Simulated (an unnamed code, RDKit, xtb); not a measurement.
# C4H8BClO2: ranking a sample of isomers, part 2 of 2

A sample of isomers of C4H8BClO2 is drawn. Aim: find which of them has the lowest free energy at 298.15 K, then its properties. The sample is small against all isomers, and the most stable one of this formula need not be in it.

xtb, the unnamed code and PySCF; isolated molecules. The steps go on from the part before.

**10. c228c at MP2/def2-TZVPP**

Contents of input.yaml:

```yaml
crystal:
  periodic: [false, false, false]
  atoms:
    - symbol: C
      position_ang: [-1.254602, -0.498806, -1.927629]
    - symbol: C
      position_ang: [-0.245377, -1.006041, -0.913838]
    - symbol: C
      position_ang: [-0.628335, -0.710771, 0.534750]
    - symbol: C
      position_ang: [0.508066, -1.090943, 1.473751]
    - symbol: B
      position_ang: [1.932268, -0.183101, -0.233692]
    - symbol: Cl
      position_ang: [3.474160, 0.570713, -0.685244]
    - symbol: O
      position_ang: [1.735392, -0.490917, 1.071336]
    - symbol: O
      position_ang: [1.024819, -0.408822, -1.213742]
    - symbol: H
      position_ang: [-0.907589, -0.712225, -2.949076]
    - symbol: H
      position_ang: [-1.382275, 0.590428, -1.827846]
    - symbol: H
      position_ang: [-2.231761, -0.983579, -1.778632]
    - symbol: H
      position_ang: [-0.127273, -2.099411, -1.035213]
    - symbol: H
      position_ang: [-1.542015, -1.263833, 0.804715]
    - symbol: H
      position_ang: [-0.852217, 0.365556, 0.637025]
    - symbol: H
      position_ang: [0.641559, -2.187471, 1.495721]
    - symbol: H
      position_ang: [0.301222, -0.762513, 2.503662]
basis:
  gaussian:
    orbitals: def2-TZVPP
correlation:
  method: mp2
  frozen_orbitals: {H: 0, B: 1, Cl: 5, C: 1, O: 1}
```

On the command line:

```
$ dft run input.yaml --threads 4 --pin off --max-ram 7830MiB --events-out events.jsonl --progress --plain --runs-dir runs
```

The program printed:

```text
Warning: RAYON_NUM_THREADS=4 ignored (pool sized by the plan → 4); use --threads N
Functional definition: HF
  name "HF"
  exchange = exact_x
  correlation = 0
2241 factors; integrals over basis functions are off by at most 1.1e-3 eV
mean field evaluation 1: about -21500.4014 eV, gradient 4.7e1 eV
mean field evaluation 2: about -21500.8110 eV, gradient 4.8e1 eV
mean field evaluation 4: about -21506.0764 eV, gradient 5.5e0 eV
mean field evaluation 8: about -21506.1657 eV, gradient 2.9e-1 eV
mean field -21506.16602507 eV, -790.3370240184 hartree, gradient 1.6e-6 eV, S^2 0.000000; 0 other end points of the search recorded, 0 dependent functions left out
12 core orbitals not correlated: weight in the atoms' cores, before any rotation towards them, 1.000 or more for the frozen orbitals, at most 0.000 for the correlated occupied ones
reference -21506.16602507 eV, -790.3370240184 hartree; 23, 23 occupied and 336, 336 virtual orbitals, 2241 factors
second order -38.72304966 eV of doubles, -0.00000000 eV of singles
Total energy: -21544.88907472 eV, -791.7600698458 hartree
```

It took 14 s on 4 threads of Intel Xeon Platinum 8375C at 2.90GHz (Ice Lake), shared host; peak memory 1.5 GiB.

**11. c107a at CCSD(T)/def2-SVP**

Contents of input.yaml:

```yaml
crystal:
  periodic: [false, false, false]
  atoms:
    - {symbol: C, position_ang: [-2.736551, 0.619071, -0.568133]}
    - {symbol: C, position_ang: [-1.500745, -0.233467, -0.293838]}
    - {symbol: C, position_ang: [-0.213072, 0.393914, -0.802868]}
    - {symbol: C, position_ang: [1.065532, -0.433689, -0.501225]}
    - {symbol: B, position_ang: [1.303893, 1.646386, 0.319527]}
    - {symbol: Cl, position_ang: [2.027006, 3.024613, 1.134959]}
    - {symbol: O, position_ang: [1.975399, 0.481264, 0.112899]}
    - {symbol: O, position_ang: [0.029755, 1.657670, -0.154725]}
    - {symbol: H, position_ang: [-2.885615, 0.767980, -1.650283]}
    - {symbol: H, position_ang: [-3.644822, 0.145764, -0.165204]}
    - {symbol: H, position_ang: [-2.629985, 1.611245, -0.105323]}
    - {symbol: H, position_ang: [-1.602428, -1.226742, -0.766844]}
    - {symbol: H, position_ang: [-1.389279, -0.411683, 0.790299]}
    - {symbol: H, position_ang: [-0.304774, 0.596273, -1.884807]}
    - {symbol: H, position_ang: [0.859632, -1.261312, 0.198788]}
    - {symbol: H, position_ang: [1.522978, -0.853922, -1.409648]}
basis:
  gaussian:
    orbitals: def2-SVP
correlation:
  method: ccsd_t
  frozen_orbitals: {H: 0, B: 1, Cl: 5, C: 1, O: 1}
```

On the command line:

```
$ dft run input.yaml --threads 4 --pin off --max-ram 7830MiB --events-out events.jsonl --progress --plain --runs-dir runs
```

The program printed, cut to the lines that bear on the results:

```text
Warning: RAYON_NUM_THREADS=4 ignored (pool sized by the plan → 4); use --threads N
[... 2 set-up lines as earlier in the session ...]
[...]
1559 factors; integrals over basis functions are off by at most 1.1e-3 eV
[...]
mean field -21491.45729116 eV, -789.7964880172 hartree, gradient 1.5e-6 eV, S^2 0.000000; 0 other end points of the search recorded, 0 dependent functions left out
12 core orbitals not correlated: weight in the atoms' cores, before any rotation towards them, 1.000 or more for the frozen orbitals, at most 0.000 for the correlated occupied ones
reference -21491.45729116 eV, -789.7964880172 hartree; 23, 23 occupied and 121, 121 virtual orbitals, 1559 factors
second order -30.75983075 eV of doubles, -0.00000000 eV of singles
cycle   1  -31.69989635 eV  change   -9.4e-1 eV  update   1.2e-1
[...]
cycle   9  -32.61861415 eV  change   -1.5e-5 eV  update   1.5e-5
perturbative correction -0.96115587 eV, -0.0353218266 hartree
Total energy: -21525.03706118 eV, -791.0305218041 hartree
```

It took 41 s on 4 threads of Intel Xeon Platinum 8375C at 2.90GHz (Ice Lake), shared host; peak memory 1.6 GiB.

**12. The ranking**

Energies in kcal/mol from c228c; G adds the thermal terms to the CCSD(T)/def2-SVP + MP2/def2-TZVPP - MP2/def2-SVP energy. The columns left of the relaxed level are at the tight-binding geometries.

```tsv
label	SMILES	spin	GFN2-xTB	HF/STO-3G	r2SCAN-D4/def2-SVP	B3LYP-D3(BJ)/def2-SVP	HF/def2-SVP	MP2/def2-SVP	CCSD(T)/def2-SVP + MP2/def2-TZVPP - MP2/def2-SVP	G	share at equilibrium	T1
c228c	C[C@@H]1CCOB(Cl)O1	singlet	0.0	0.0	0.0	0.0	0.0	0.0	0.0	0.0	99.6 %	0.011
c107a	CC[C@@H]1COB(Cl)O1	singlet	4.5	2.2	5.7	5.3	4.9	4.4	3.8	3.3	0.4 %	0.011
c676c	C=C[C@H](C)OB(O)Cl	singlet	25.9	51.3	15.7	13.0	12.1	12.3	10.0	6.0	< 0.1 %	0.012
```

Lowest found: c228c, `C[C@@H]1CCOB(Cl)O1`, a singlet. Bond lengths: C1–C2 1.518 Å, C2–C3 1.527 Å, C3–C4 1.522 Å, B5–Cl6 1.775 Å, C4–O7 1.424 Å, B5–O7 1.355 Å, C2–O8 1.435 Å, B5–O8 1.355 Å, C1–H9 1.100 Å, C1–H10 1.101 Å, C1–H11 1.101 Å, C2–H12 1.106 Å, C3–H13 1.102 Å, C3–H14 1.104 Å, C4–H15 1.105 Å, C4–H16 1.101 Å. Some angles: C1–C2–C3 113.7°, C1–C2–O8 108.0°, C3–C2–O8 109.9°, C2–C3–C4 110.5°, C3–C4–O7 111.3°, Cl6–B5–O7 117.9°, Cl6–B5–O8 118.0°, O7–B5–O8 124.2°, C4–O7–B5 119.5°, C2–O8–B5 120.7°.

```xyz
16

C    -1.2546   -0.4988   -1.9276
C    -0.2454   -1.0060   -0.9138
C    -0.6283   -0.7108    0.5347
C     0.5081   -1.0909    1.4738
B     1.9323   -0.1831   -0.2337
Cl    3.4742    0.5707   -0.6852
O     1.7354   -0.4909    1.0713
O     1.0248   -0.4088   -1.2137
H    -0.9076   -0.7122   -2.9491
H    -1.3823    0.5904   -1.8278
H    -2.2318   -0.9836   -1.7786
H    -0.1273   -2.0994   -1.0352
H    -1.5420   -1.2638    0.8047
H    -0.8522    0.3656    0.6370
H     0.6416   -2.1875    1.4957
H     0.3012   -0.7625    2.5037
```

**13. Results**

This closing draws on all 2 parts.

```
                                 quantity                                                                     value
                   lowest structure found                                               C[C@@H]1CCOB(Cl)O1, singlet
                            next finalist                     CC[C@@H]1COB(Cl)O1, singlet, 3.3 kcal/mol higher in G
share at equilibrium, among the finalists                                                                    99.6 %
                                   funnel  33 starts, 29 minima at GFN2-xTB, 10 screening runs, 3 relaxed, 3 ranked
```

In words: The search ends on `C[C@@H]1CCOB(Cl)O1`. Among the finalists first place is clear (3.3 kcal/mol); structures outside the list aren't covered. GFN2-xTB, HF/STO-3G, r2SCAN-D4/def2-SVP, B3LYP-D3(BJ)/def2-SVP, HF/def2-SVP and MP2/def2-SVP already put its bonding pattern lowest among the structures in one piece. 5 minima inside the window were never screened. Lowest found is not proven lowest: the search is finite, and each finalist counts with one conformer. Only 9 drawn patterns were tried, so whole families of isomers are missing, and the result ranks this sample alone.
